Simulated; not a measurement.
# MgCd3F8: the cell at several levels of theory, part 3 of 3

The system is MgCd3F8 (fluorite host), a generated structure that needn't be the ground state.

Plane waves. Earlier steps stand in the parts before.

## Step 4: Relaxation with PBEsol

It starts from the cell of step 2.

Input file input.yaml:

```yaml
crystal:
  lattice:
    - [3.7547565101, -5.3821585864, 0.0]
    - [3.7547565101, 5.3821585864, 0.0]
    - [0.0, 0.0, 3.8390738477]
  atoms:
    - { symbol: Mg, position: [0.0, 0.0, 0.0] }
    - { symbol: F, position: [0.3752089869, 0.6247910131, 0.5] }
    - { symbol: F, position: [0.1164829865, 0.8835170135, 0.5] }
    - { symbol: Cd, position: [0.5, 0.0, 0.5] }
    - { symbol: F, position: [0.8857053302, 0.6453477758, 0.0] }
    - { symbol: F, position: [0.6453477758, 0.8857053302, 0.0] }
    - { symbol: Cd, position: [0.0, 0.5, 0.5] }
    - { symbol: F, position: [0.3546522242, 0.1142946698, 0.0] }
    - { symbol: F, position: [0.1142946698, 0.3546522242, 0.0] }
    - { symbol: Cd, position: [0.5, 0.5, 0.0] }
    - { symbol: F, position: [0.8835170135, 0.1164829865, 0.5] }
    - { symbol: F, position: [0.6247910131, 0.3752089869, 0.5] }
kpoints:
  mp_grid: { grid: [4, 4, 6] }
hamiltonian:
  xc: pbesol
scf:
  occupations: { method: fermi_dirac, width: 0.02 }
relax:
  f_tol: 0.005
  cell: {}
```

Log:

```text
Engine: dft, x86_64-unknown-linux-gnu
Pseudopotentials: kind: paw
Pseudopotential: Mg, paw, valence charge 10, recommended cutoff 420 eV (normal), Mg.paw
Pseudopotential: F, paw, valence charge 7, recommended cutoff 420 eV (normal), F.paw
Pseudopotential: Cd, paw, valence charge 20, recommended cutoff 420 eV (normal), Cd.paw
Functional definition: PBEsol
  exchange = pbesol_x
  correlation = pbesol_c
Crystal: 12 atoms, lattice volume = 155.165 Å³
Basis set: ecut = 420 eV, 3033 PW (Γ), exchange–correlation on 90×90×54 points (8 copies of the dense FFT grid, shifted against one another)
Bands: 76, of which v1, the nominal top of the filled ones, is band 63 counted from 1 (62 counted from 0)
Symmetry: 8 space group operations
Space group: Cmmm (ITA 65), of the structure as read, at distance tolerance 5.4e-5 Å
k-points: 28 of 96
Non-local potential: Mg, projectors of the file, l = 0: 3, l = 1: 2, l = 2: 1
Non-local potential: F, projectors of the file, l = 0: 2, l = 1: 2, l = 2: 1
Non-local potential: Cd, projectors of the file, l = 0: 3, l = 1: 2, l = 2: 2, l = 3: 1
PAW form: soft (Blöchl's): semilocal exchange-correlation on the pseudo side does not see the compensation charge
PAW frozen core: Mg, regenerated for the run's functional, and the local potential with it (the file was generated under x = pbe(κ = 0.804, μ = 0.2195149727645171), c = pbe(β = 0.06672455060314922))
PAW frozen core: F, regenerated for the run's functional, and the local potential with it (the file was generated under x = pbe(κ = 0.804, μ = 0.2195149727645171), c = pbe(β = 0.06672455060314922))
PAW frozen core: Cd, regenerated for the run's functional, and the local potential with it (the file was generated under x = pbe(κ = 0.804, μ = 0.2195149727645171), c = pbe(β = 0.06672455060314922))
PAW one-centre angular grid: Mg, 110 points (default); XC on 64 Gauss nodes
PAW one-centre angular grid: F, 110 points (default); XC on 64 Gauss nodes
PAW one-centre angular grid: Cd, 590 points (default); XC on 64 Gauss nodes
Initial density: superposition of atomic densities (neutral atoms: chi_scale 0, normalization atom), corrected by the library's trained network
Initial wavefunctions: pseudopotential atomic-orbital guess
Functional: x = pbesol(κ = 0.804, μ = 0.12345679012345678), c = pbesol(β = 0.046)
SCF iter   1: F=—  HF=-32874.864583 eV  |F-HF|=—  |Δ(HF+E_count)|=         —  Δρ=1.64e-2  dr2=2.70e-1  ethr=1.77e-3  ⟨swp⟩=6.0  Hψ=7482  notcnv=0  defer=10
preconditioner: auto → Resta (q_TF=auto, 2.635 Å⁻¹)  ε∞=4.3  [insulator: Δε(μ)=2.777 eV  Ē_g=15.879 eV  σ=0.020 eV  W_gap=1.00  n_scr=56 (ndim 8)  ℏωp=28.9 eV  f_vac=0.132  D(μ)=0.00/eV (n_scr^D=0)  ε∞_Penn≈4.3]
SCF iter   2: F=—  HF=-32874.785510 eV  |F-HF|=—  |Δ(HF+E_count)|=   7.91e-2  Δρ=2.78e-3  dr2=5.15e-3  ethr=2.14e-4  ⟨swp⟩=2.0  Hψ=3880  notcnv=0  defer=252
SCF iter   3: F=—  HF=-32874.786100 eV  |F-HF|=—  |Δ(HF+E_count)|=   5.90e-4  Δρ=1.15e-3  dr2=1.40e-3  ethr=4.09e-6  ⟨swp⟩=2.0  Hψ=3303  notcnv=0  defer=252
SCF iter   4: F=—  HF=-32874.787044 eV  |F-HF|=—  |Δ(HF+E_count)|=   9.44e-4  Δρ=5.34e-4  dr2=3.43e-4  ethr=1.11e-6  ⟨swp⟩=1.0  Hψ=1876  notcnv=0  defer=252
SCF iter   5: F=—  HF=-32874.785132 eV  |F-HF|=—  |Δ(HF+E_count)|=   1.91e-3  Δρ=1.04e-4  dr2=1.82e-5  ethr=2.72e-7  ⟨swp⟩=3.0  Hψ=4026  notcnv=0  defer=252
SCF iter   6: F=—  HF=-32874.786617 eV  |F-HF|=—  |Δ(HF+E_count)|=   1.48e-3  Δρ=6.12e-5  dr2=4.07e-6  ethr=1.44e-8  ⟨swp⟩=2.0  Hψ=3556  notcnv=0  defer=252
SCF iter   7: F=—  HF=-32874.786618 eV  |F-HF|=—  |Δ(HF+E_count)|=   1.36e-6  Δρ=1.94e-5  dr2=3.81e-7  ethr=3.23e-9  ⟨swp⟩=2.0  Hψ=3072  notcnv=0  defer=252
SCF iter   8: F=-32874.786619 eV  HF=-32874.786619 eV  |F-HF|=9.00e-8  |Δ(HF+E_count)|=   7.78e-7  Δρ=5.48e-6  dr2=4.22e-8  ethr=7.94e-11  ⟨swp⟩=4.0  Hψ=7068  notcnv=0
SCF 1 converged in 8 iterations: F = -32874.786619 eV  dr2 = 4.22e-8
relax step   1: F+E_penalty+E_count = -32874.78661889 eV  Δ(F+E_penalty+E_count) = +0.000e0 eV  max|allowed force component| = 9.864e-2 eV/Å  Δτ_max = 0.0000 Å  P = -4.856 GPa  Ω = 155.165 Å³  (8 SCF iters, dr2 threshold 1.00e-7 eV, accepted)
Crystal: 12 atoms, lattice volume = 148.364 Å³
Basis set: ecut = 420 eV, 2917 PW (Γ), exchange–correlation on 90×90×54 points (8 copies of the dense FFT grid, shifted against one another)
Initial density: handed on by an earlier stage of this run
Initial wavefunctions: those handed on with the density
iter 1 solved again at ethr=5.56e-5 eV; its pass at ethr=3.10e-3 eV (dr2=7.01e-2 eV) is discarded
SCF iter   1: F=—  HF=-32874.951524 eV  |F-HF|=—  |Δ(HF+E_count)|=         —  Δρ=6.07e-3  dr2=6.90e-2  ethr=5.56e-5  ⟨swp⟩=2.5  Hψ=8831  notcnv=0
preconditioner: auto → Resta (q_TF=auto, 2.655 Å⁻¹)  ε∞=4.3  [insulator: Δε(μ)=3.114 eV  Ē_g=16.364 eV  σ=0.020 eV  W_gap=1.00  n_scr=56 (ndim 8)  ℏωp=29.6 eV  f_vac=0.117  D(μ)=0.00/eV (n_scr^D=0)  ε∞_Penn≈4.3]
SCF iter   2: F=—  HF=-32874.929715 eV  |F-HF|=—  |Δ(HF+E_count)|=   2.18e-2  Δρ=3.08e-3  dr2=1.26e-2  ethr=5.47e-5  ⟨swp⟩=2.5  Hψ=3665  notcnv=0
SCF iter   3: F=—  HF=-32874.924025 eV  |F-HF|=—  |Δ(HF+E_count)|=   5.69e-3  Δρ=1.16e-3  dr2=2.48e-3  ethr=9.99e-6  ⟨swp⟩=2.6  Hψ=3658  notcnv=0  defer=252
SCF iter   4: F=—  HF=-32874.924508 eV  |F-HF|=—  |Δ(HF+E_count)|=   4.83e-4  Δρ=4.00e-4  dr2=2.38e-4  ethr=1.97e-6  ⟨swp⟩=2.1  Hψ=2837  notcnv=0  defer=252
SCF iter   5: F=—  HF=-32874.924818 eV  |F-HF|=—  |Δ(HF+E_count)|=   3.10e-4  Δρ=1.51e-4  dr2=3.27e-5  ethr=1.89e-7  ⟨swp⟩=2.0  Hψ=3123  notcnv=0  defer=252
SCF iter   6: F=—  HF=-32874.924872 eV  |F-HF|=—  |Δ(HF+E_count)|=   5.31e-5  Δρ=5.76e-5  dr2=4.21e-6  ethr=2.59e-8  ⟨swp⟩=2.0  Hψ=2962  notcnv=0  defer=252
SCF iter   7: F=—  HF=-32874.924879 eV  |F-HF|=—  |Δ(HF+E_count)|=   7.66e-6  Δρ=5.32e-5  dr2=2.56e-6  ethr=9.52e-10  ⟨swp⟩=4.3  Hψ=7039  notcnv=0
SCF iter   8: F=-32874.924880 eV  HF=-32874.924880 eV  |F-HF|=1.86e-7  |Δ(HF+E_count)|=   4.44e-7  Δρ=8.16e-6  dr2=6.42e-8  ethr=9.52e-10  ⟨swp⟩=2.5  Hψ=7203  notcnv=0
SCF 2 converged in 8 iterations: F = -32874.924880 eV  dr2 = 6.42e-8
relax step   2: F+E_penalty+E_count = -32874.92487992 eV  Δ(F+E_penalty+E_count) = -1.383e-1 eV  max|allowed force component| = 1.387e-1 eV/Å  Δτ_max = 0.0196 Å  P = -0.083 GPa  Ω = 148.364 Å³  energy of the carried Pulay correction = +3.053e-2 eV  (8 SCF iters, dr2 threshold 1.20e-6 eV, accepted)
Crystal: 12 atoms, lattice volume = 148.185 Å³
iter 1 solved again at ethr=1.43e-6 eV; its pass at ethr=3.10e-3 eV (dr2=1.81e-3 eV) is discarded
SCF iter   1: F=—  HF=-32874.929792 eV  |F-HF|=—  |Δ(HF+E_count)|=         —  Δρ=1.62e-3  dr2=1.95e-3  ethr=1.43e-6  ⟨swp⟩=2.5  Hψ=8625  notcnv=0
preconditioner: auto → Resta (q_TF=auto, 2.656 Å⁻¹)  ε∞=4.3  [insulator: Δε(μ)=3.166 eV  Ē_g=16.358 eV  σ=0.020 eV  W_gap=1.00  n_scr=48 (ndim 8)  ℏωp=29.6 eV  f_vac=0.121  D(μ)=0.00/eV (n_scr^D=0)  ε∞_Penn≈4.3]
SCF iter   2: F=—  HF=-32874.930201 eV  |F-HF|=—  |Δ(HF+E_count)|=   4.08e-4  Δρ=7.59e-4  dr2=4.24e-4  ethr=1.43e-6  ⟨swp⟩=2.0  Hψ=2729  notcnv=0
SCF iter   3: F=—  HF=-32874.930433 eV  |F-HF|=—  |Δ(HF+E_count)|=   2.33e-4  Δρ=2.04e-4  dr2=3.70e-5  ethr=3.36e-7  ⟨swp⟩=2.0  Hψ=3085  notcnv=0
SCF iter   4: F=—  HF=-32874.930425 eV  |F-HF|=—  |Δ(HF+E_count)|=   8.13e-6  Δρ=6.51e-5  dr2=3.43e-6  ethr=2.94e-8  ⟨swp⟩=2.0  Hψ=3435  notcnv=0
SCF iter   5: F=-32874.930425 eV  HF=-32874.930425 eV  |F-HF|=3.21e-7  |Δ(HF+E_count)|=   5.35e-8  Δρ=2.20e-5  dr2=6.84e-7  ethr=9.52e-10  ⟨swp⟩=4.0  Hψ=7003  notcnv=0
SCF 3 converged in 5 iterations: F = -32874.930425 eV  dr2 = 6.84e-7
relax step   3: F+E_penalty+E_count = -32874.93042502 eV  Δ(F+E_penalty+E_count) = -5.545e-3 eV  max|allowed force component| = 2.020e-2 eV/Å  Δτ_max = 0.0128 Å  P = -0.051 GPa  Ω = 148.185 Å³  energy of the carried Pulay correction = +3.135e-2 eV  (5 SCF iters, dr2 threshold 1.20e-6 eV, accepted)
[... 10 lines left out ...]
relax step   4: F+E_penalty+E_count = -32874.93104595 eV  Δ(F+E_penalty+E_count) = -6.209e-4 eV  max|allowed force component| = 5.850e-3 eV/Å  Δτ_max = 0.0026 Å  P = +0.001 GPa  Ω = 148.096 Å³  energy of the carried Pulay correction = +3.176e-2 eV  (6 SCF iters, dr2 threshold 4.47e-8 eV, accepted)
[... 10 lines left out ...]
relax step   5: F+E_penalty+E_count = -32874.93113609 eV  Δ(F+E_penalty+E_count) = -9.014e-5 eV  max|allowed force component| = 1.281e-3 eV/Å  Δτ_max = 0.0005 Å  P = +0.002 GPa  Ω = 148.088 Å³  energy of the carried Pulay correction = +3.180e-2 eV  (5 SCF iters, dr2 threshold 8.30e-9 eV, accepted)
[... 10 lines left out ...]
relax step   6: F+E_penalty+E_count = -32874.90728051 eV  Δ(F+E_penalty+E_count) = +2.386e-2 eV  max|allowed force component| = 1.298e-3 eV/Å  Δτ_max = 0.0000 Å  P = -0.338 GPa  Ω = 148.088 Å³  stress off target by 3.48e-1 GPa  SCF on the basis re-selected at this cell (its energy is not comparable with the rows above)  (7 SCF iters)
[... 10 lines left out ...]
relax step   7: F+E_penalty+E_count = -32874.90974608 eV  Δ(F+E_penalty+E_count) = -2.466e-3 eV  max|allowed force component| = 5.041e-4 eV/Å  Δτ_max = 0.0008 Å  P = -0.006 GPa  Ω = 147.650 Å³  energy of the carried Pulay correction = +1.988e-3 eV  (5 SCF iters, dr2 threshold 3.04e-7 eV, accepted)
iter 1 solved again at ethr=1.10e-7 eV; its pass at ethr=3.10e-3 eV (dr2=1.38e-4 eV) is discarded
SCF iter   1: F=—  HF=-32874.906096 eV  |F-HF|=—  |Δ(HF+E_count)|=         —  Δρ=4.41e-5  dr2=5.51e-7  ethr=1.10e-7  ⟨swp⟩=3.0  Hψ=13248  notcnv=0
preconditioner: auto → Resta (q_TF=auto, 2.657 Å⁻¹)  ε∞=4.3  [insulator: Δε(μ)=3.169 eV  Ē_g=16.387 eV  σ=0.020 eV  W_gap=1.00  n_scr=48 (ndim 8)  ℏωp=29.6 eV  f_vac=0.120  D(μ)=0.00/eV (n_scr^D=0)  ε∞_Penn≈4.3]
SCF iter   2: F=—  HF=-32874.907587 eV  |F-HF|=—  |Δ(HF+E_count)|=   1.49e-3  Δρ=2.05e-5  dr2=2.01e-7  ethr=4.37e-10  ⟨swp⟩=2.2  Hψ=3871  notcnv=0
SCF iter   3: F=—  HF=-32874.907587 eV  |F-HF|=—  |Δ(HF+E_count)|=   1.32e-7  Δρ=8.43e-6  dr2=5.47e-8  ethr=1.60e-10  ⟨swp⟩=2.0  Hψ=3520  notcnv=0
SCF iter   4: F=—  HF=-32874.907587 eV  |F-HF|=—  |Δ(HF+E_count)|=   7.22e-8  Δρ=4.09e-6  dr2=1.77e-8  ethr=4.34e-11  ⟨swp⟩=2.0  Hψ=3417  notcnv=0
SCF iter   5: F=—  HF=-32874.907587 eV  |F-HF|=—  |Δ(HF+E_count)|=   9.55e-9  Δρ=1.37e-6  dr2=2.92e-9  ethr=1.41e-11  ⟨swp⟩=2.0  Hψ=3444  notcnv=0
SCF iter   6: F=—  HF=-32874.907588 eV  |F-HF|=—  |Δ(HF+E_count)|=   7.25e-9  Δρ=3.22e-7  dr2=1.58e-10  ethr=2.32e-12  ⟨swp⟩=2.0  Hψ=3411  notcnv=0
SCF iter   7: F=-32874.907588 eV  HF=-32874.907588 eV  |F-HF|=7.28e-12  |Δ(HF+E_count)|=  5.02e-10  Δρ=1.14e-7  dr2=1.07e-11  ethr=1.00e-12  ⟨swp⟩=4.1  Hψ=7425  notcnv=0
SCF 8 converged in 7 iterations: F = -32874.907588 eV  dr2 = 1.07e-11
relax step   8: F+E_penalty+E_count = -32874.90758751 eV  Δ(F+E_penalty+E_count) = +2.159e-3 eV  max|allowed force component| = 5.159e-4 eV/Å  Δτ_max = 0.0000 Å  P = -0.022 GPa  Ω = 147.650 Å³  stress off target by 3.32e-2 GPa  SCF on the basis re-selected at this cell (its energy is not comparable with the rows above)  (7 SCF iters)
basis re-selected at this cell: Δ(F+E_penalty+E_count) = +2.159e-3 eV, ΔP = -0.016 GPa vs the last step (what re-selecting the basis moved, of the pressure what is left beyond the Pulay correction that the steps carried, after the strain that the cell walked since its last selection, with what the two solves' SCF thresholds leave and, on support functions, any second-order correction that the steps lacked; it is no measure of the basis error at this ecutwfc). This SCF's stress stands 3.32e-2 GPa from its target on what of the cell is left free (relax.cell.stress_tol is 5.00e-2 GPa) and its largest allowed force component is 5.16e-4 eV/Å (relax.f_tol is 5.00e-3 eV/Å): within both
SCF converged after 7 iterations
Free energy (F): -32874.907588 eV
Harris-Foulkes:  -32874.907588 eV  (|F-HF|=7.28e-12)
Internal energy: -32874.907588 eV  (E = F + TS)
E sigma→0 (E₀):  -32874.907588 eV
Fermi energy:    7.683693 eV
--- Per-component energies (eV) ---
  E_band       = -1838.674188
  E_kinetic    = 3242.869439
  E_local      = -15309.427377  (includes V_loc(G=0)·N_el)
  E_nonlocal   = 807.249108
  E_hartree    = 6559.316105
  E_xc         = -1180.876437
  E_vxc        = -1507.502759  (∫ρ·V_xc dr)
  E_paw        = -13883.314925  (= ΣΔE_a)
  E_vpaw       = -2190.510921  (= ΣTr[D̂ρ^β])
  E_aug_tail   = 0.016294  (compensation charges beyond the density's cutoff)
  E_ewald      = -13112.164077
  E_core_change = 1.424282  (= ΣΔE_core)
  E_smearing   = -0.000000  (= −TS)
  E_closure    = -0.000000  (closes the sum)
  Σ components = -32874.907588   (vs F -32874.907588, Δ=0.00e0)
--- Forces (eV/Å), atoms counted from 1 ---
  atom   1  Mg    -0.00000000     0.00000000     0.00000000
  atom   2  F     -0.00000000    -0.00030670    -0.00000000
  atom   3  F      0.00000000    -0.00004168     0.00000000
  atom   4  Cd    -0.00000000     0.00000000     0.00000000
  atom   5  F      0.00014031     0.00051588    -0.00000000
  atom   6  F      0.00014031    -0.00051588     0.00000000
  atom   7  Cd     0.00000000     0.00000000     0.00000000
  atom   8  F     -0.00014031     0.00051588    -0.00000000
  atom   9  F     -0.00014031    -0.00051588     0.00000000
  atom  10  Cd    -0.00000000     0.00000000     0.00000000
  atom  11  F     -0.00000000     0.00004168    -0.00000000
  atom  12  F      0.00000000     0.00030670     0.00000000
  max |Σ_I F_I| component: 8.67e-19 eV/Å
--- Stress (GPa, compression-positive) ---
       -0.022290       0.000000       0.000000
        0.000000      -0.010654       0.000000
        0.000000       0.000000      -0.033228
  P = ⅓ Tr σ = -0.0221 GPa (-0.221 kbar)
--- Band table (eV; the first three rows and the last of 28) ---
  k-point 0: bands = ["-92.5328", "-92.3437", "-92.3437", "-65.7462", "-53.6844", "-53.6713", "-53.6589", "-53.4950", "-53.4934", "-53.4917", "-53.4916", "-53.4633", "-53.4626", "-32.6936", "-32.6884", "-32.6870", "-15.0772", "-14.6521", "-14.5411", "-14.3036", "-14.2669", "-14.2051", "-13.8793", "-13.4982", "0.1139", "0.1362", "0.2411", "0.4864", "0.6588", "0.8508", "0.8760", "1.0467", "1.3122", "1.4334", "1.4646", "1.4994", "1.5948", "1.6389", "1.7181", "2.5474", "2.6862", "2.6873", "2.9823", "3.1257", "3.4767", "3.4864", "3.7953", "3.8157", "3.9270", "4.0474", "4.5530", "4.7477", "4.7766", "4.9302", "4.9630", "5.1044", "5.2528", "5.2826", "5.3474", "5.4707", "5.5436", "5.8236", "5.8918", "9.2664", "13.1766", "13.4458", "14.6844", "15.4472", "16.0512", "16.2450", "17.5902", "18.5519", "18.8380", "18.9766", "20.0839", "20.3294"]
  k-point 1: bands = ["-92.5328", "-92.3437", "-92.3437", "-65.7462", "-53.6844", "-53.6717", "-53.6589", "-53.4949", "-53.4934", "-53.4921", "-53.4920", "-53.4633", "-53.4626", "-32.6934", "-32.6884", "-32.6880", "-15.0228", "-14.6412", "-14.5274", "-14.3065", "-14.2508", "-14.1861", "-13.9157", "-13.5453", "0.2122", "0.2909", "0.3143", "0.6022", "0.6989", "0.9354", "0.9558", "1.0317", "1.2659", "1.3723", "1.4187", "1.4426", "1.5048", "1.5576", "1.6109", "2.2901", "2.6813", "2.7166", "2.9138", "3.0561", "3.5023", "3.5068", "3.7220", "3.8045", "4.0007", "4.1703", "4.4671", "4.5230", "4.7165", "4.8994", "4.9847", "5.0799", "5.1500", "5.2640", "5.4655", "5.4775", "5.4841", "5.6532", "5.8865", "9.9025", "13.3362", "13.5608", "15.0318", "15.7546", "16.2362", "16.5127", "17.3099", "17.9705", "19.0159", "19.2369", "19.4149", "19.8208"]
  k-point 2: bands = ["-92.5328", "-92.3437", "-92.3437", "-65.7461", "-53.6843", "-53.6725", "-53.6589", "-53.4949", "-53.4933", "-53.4928", "-53.4927", "-53.4632", "-53.4625", "-32.6930", "-32.6902", "-32.6883", "-14.8974", "-14.6203", "-14.5023", "-14.3124", "-14.2185", "-14.1320", "-14.0024", "-13.6545", "0.4124", "0.5012", "0.6189", "0.7200", "0.7786", "1.0416", "1.0826", "1.1012", "1.1820", "1.3115", "1.3494", "1.3686", "1.3840", "1.4712", "1.4784", "2.0317", "2.4432", "2.4440", "3.0253", "3.3435", "3.3438", "3.4055", "3.5215", "3.8364", "4.0367", "4.0798", "4.2754", "4.3483", "4.3799", "4.5483", "4.6346", "5.0434", "5.3428", "5.4234", "5.4856", "5.5053", "5.5110", "5.6135", "5.9880", "11.2869", "13.6062", "13.7432", "15.7424", "15.9300", "16.5595", "16.9087", "17.2767", "17.6452", "17.9973", "18.8051", "19.1774", "19.3333"]
  k-point 27: bands = ["-92.5328", "-92.3437", "-92.3437", "-65.7461", "-53.6842", "-53.6730", "-53.6589", "-53.4949", "-53.4933", "-53.4932", "-53.4931", "-53.4632", "-53.4624", "-32.6928", "-32.6912", "-32.6882", "-14.7630", "-14.6693", "-14.4217", "-14.3846", "-14.2076", "-14.0886", "-14.0209", "-13.7633", "0.2858", "0.3555", "0.5598", "0.7120", "0.7654", "0.7894", "1.3118", "1.3460", "1.3973", "1.4459", "1.5774", "1.5954", "1.6277", "1.6320", "1.7312", "2.5132", "2.6045", "2.6231", "2.6637", "2.7213", "2.7656", "3.0418", "3.2204", "3.5318", "3.5511", "3.8944", "3.9148", "3.9296", "4.0805", "4.8690", "4.9201", "5.3586", "5.4172", "5.5417", "5.5740", "5.6009", "5.7450", "5.8517", "5.9488", "13.0892", "13.2707", "13.8466", "14.8039", "15.0304", "15.7354", "16.2560", "16.9894", "17.4641", "17.7118", "20.0203", "20.1019", "20.3730"]
--- Relaxed structure (6 steps of the walk, 6 accepted, 2 SCFs on fresh bases) ---
  F+E_penalty+E_count = -32874.90758751 eV   max|allowed force component| = 5.159e-4 eV/Å   (the final SCF, on the basis selected at the relaxed cell)
  cell:  # Å, volume = 147.6495 Å³
    - [3.7020517403640305, -5.294396413054937, 6.863452031410586e-18]
    - [3.7020517403640305, 5.294396413054937, 6.8634520314105816e-18]
    - [7.017578670641962e-18, -1.8833289126046654e-33, 3.7665447043756393]
  atoms:
    - { symbol: Mg, position: [2.627070698950577e-20, -5.514613924640668e-20, 1.1496495329287841e-35] }
    - { symbol: F, position: [0.37509920094958077, 0.624900799050419, 0.49999999999999994] }
    - { symbol: F, position: [0.11648908518470336, 0.8835109148152964, 0.49999999999999994] }
    - { symbol: Cd, position: [0.4999999999999999, -2.8229473548640506e-17, 0.49999999999999994] }
    - { symbol: F, position: [0.8849745891731065, 0.6441697993960798, 1.0362801671543967e-19] }
    - { symbol: F, position: [0.6441697993960798, 0.8849745891731065, 1.0362801671544005e-19] }
    - { symbol: Cd, position: [-2.8229473548640506e-17, 0.4999999999999999, 0.49999999999999994] }
    - { symbol: F, position: [0.3558302006039201, 0.11502541082689349, -1.0362801671544044e-19] }
    - { symbol: F, position: [0.11502541082689349, 0.3558302006039201, -1.0362801671544054e-19] }
    - { symbol: Cd, position: [0.4999999999999999, 0.4999999999999999, -3.851859888774472e-34] }
    - { symbol: F, position: [0.8835109148152964, 0.11648908518470336, 0.49999999999999994] }
    - { symbol: F, position: [0.624900799050419, 0.37509920094958077, 0.49999999999999994] }
```

Run time: 6.6 s. Hardware: 1 × NVIDIA H100 80GB HBM3 with 2 threads of AMD EPYC 7R13 (Zen 3), shared host; peak host memory 1.3 GiB.

The steps:

| step | energy change (meV/atom) | largest force (eV/Å) | pressure (GPa) | volume (Å³/atom) |
| --- | --- | --- | --- | --- |
| 1 | 0.0 | 0.0986 | -4.86 | 12.930 |
| 2 | -11.5 | 0.1387 | -0.08 | 12.364 |
| 3 | -12.0 | 0.0202 | -0.05 | 12.349 |
| 4 | -12.0 | 0.0059 | 0.00 | 12.341 |
| 5 | -12.0 | 0.0013 | 0.00 | 12.341 |
| 6 | -10.1 | 0.0013 | -0.34 | 12.341 |
| 7 | -10.3 | 0.0005 | -0.01 | 12.304 |
| 8 | -10.1 | 0.0005 | -0.02 | 12.304 |

Steps 6, 8 solve the same cell on a plane-wave basis chosen anew, so the energy can jump there without a move.

The table lists every geometry solved, with passes on a fresh basis, whose energies don't compare exactly with the rows above.

|  | before | after | change |
| --- | --- | --- | --- |
| a (Å) | 7.510 | 7.404 | -1.40 % |
| b (Å) | 10.764 | 10.589 | -1.63 % |
| c (Å) | 3.839 | 3.767 | -1.89 % |
| volume (Å³/atom) | 12.930 | 12.304 | -4.84 % |
| shortest distance (Å) | 2.185 | 2.160 | -1.16 % |
| space group | Cmmm | Cmmm | same |

## Step 5: All levels compared

This closing draws on all 3 parts.

| level | a (Å) | b (Å) | c (Å) | volume (Å³/atom) | space group | SCF geometries |
| --- | --- | --- | --- | --- | --- | --- |
| PBE | 7.510 | 10.764 | 3.839 | 12.930 | Cmmm | 13 |
| r2SCAN | 7.400 | 10.589 | 3.768 | 12.302 | Cmmm | 6 |
| PBEsol | 7.404 | 10.589 | 3.767 | 12.304 | Cmmm | 8 |

In words: The first relaxation changed the volume by +22.4 % from the start. The volume spreads over 5.1 % between the levels.
